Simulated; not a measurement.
## CH6BBrClP, SMILES [PH3+][B@H-](Br)CCl: energies of removing a hydrogen, step by step

Computed with the Python package of the program (0.2.0).

Run as a notebook:

```python
import dft as az
```

```python
def single_point(molecule, charge=0, unpaired=0):
    calc = (
        molecule.calculation()
        .basis(gaussian="def2-SVPD")
        .functional("pbe0", dispersion="d4")
    )
    if charge:
        calc = calc.charge(charge)
    if unpaired:
        calc = calc.spin("collinear", total=unpaired)
    return calc.run(threads=1, pin="off").report["free_energy_ev"]
```

```python
def without(molecule, index):
    rest = az.Crystal.molecule()
    for i, site in enumerate(molecule.cartesian_sites):
        if i != index:
            rest = rest.atom(site.symbol, site.position_ang)
    return rest
```

```python
system = (
    az.Crystal.molecule()
    .atom("P", (1.5489, -0.0902, -0.0364))
    .atom("B", (-0.2042, 0.6323, -0.0531))
    .atom("Br", (-0.4456, 1.7974, 1.5724))
    .atom("C", (-1.2837, -0.5558, -0.0553))
    .atom("Cl", (-2.9136, 0.0866, -0.3768))
    .atom("H", (1.7066, -0.912, 1.0957))
    .atom("H", (1.7525, -0.8522, -1.2023))
    .atom("H", (2.4873, 0.958, 0.0087))
    .atom("H", (-0.3347, 1.2983, -1.033))
    .atom("H", (-1.2815, -1.0711, 0.9278))
    .atom("H", (-1.032, -1.2913, -0.8478))
)
```

```python
whole = single_point(system, 0)
hydrogen = single_point(az.Crystal.molecule().atom("H", (0, 0, 0)), 0, 1)
print(f"E(molecule) = {whole:.5f} eV, E(H) = {hydrogen:.5f} eV")
for index in [7, 8, 10]:
    radical = single_point(without(system, index), 0, 1)
    print(f"H{index}: homolysis {23.060548 * (radical + hydrogen - whole):.1f} kcal/mol")
```

    E(molecule) = -93635.62784 eV, E(H) = -13.61361 eV
    H7: homolysis 92.2 kcal/mol
    H8: homolysis 96.9 kcal/mol
    H10: homolysis 103.6 kcal/mol

Total energies depend on the basis set; only differences at equal settings carry meaning. The geometry is a force-field or estimated start, not a minimum of this method, and the basis set is short of its limit. All parts are taken at fixed geometry, without zero-point energy. The spin-orbit lowering of heavy atoms is left out. Run time: 110 s on 1 thread of Arm Neoverse V2 (shared host), peak memory 0.75 GiB.
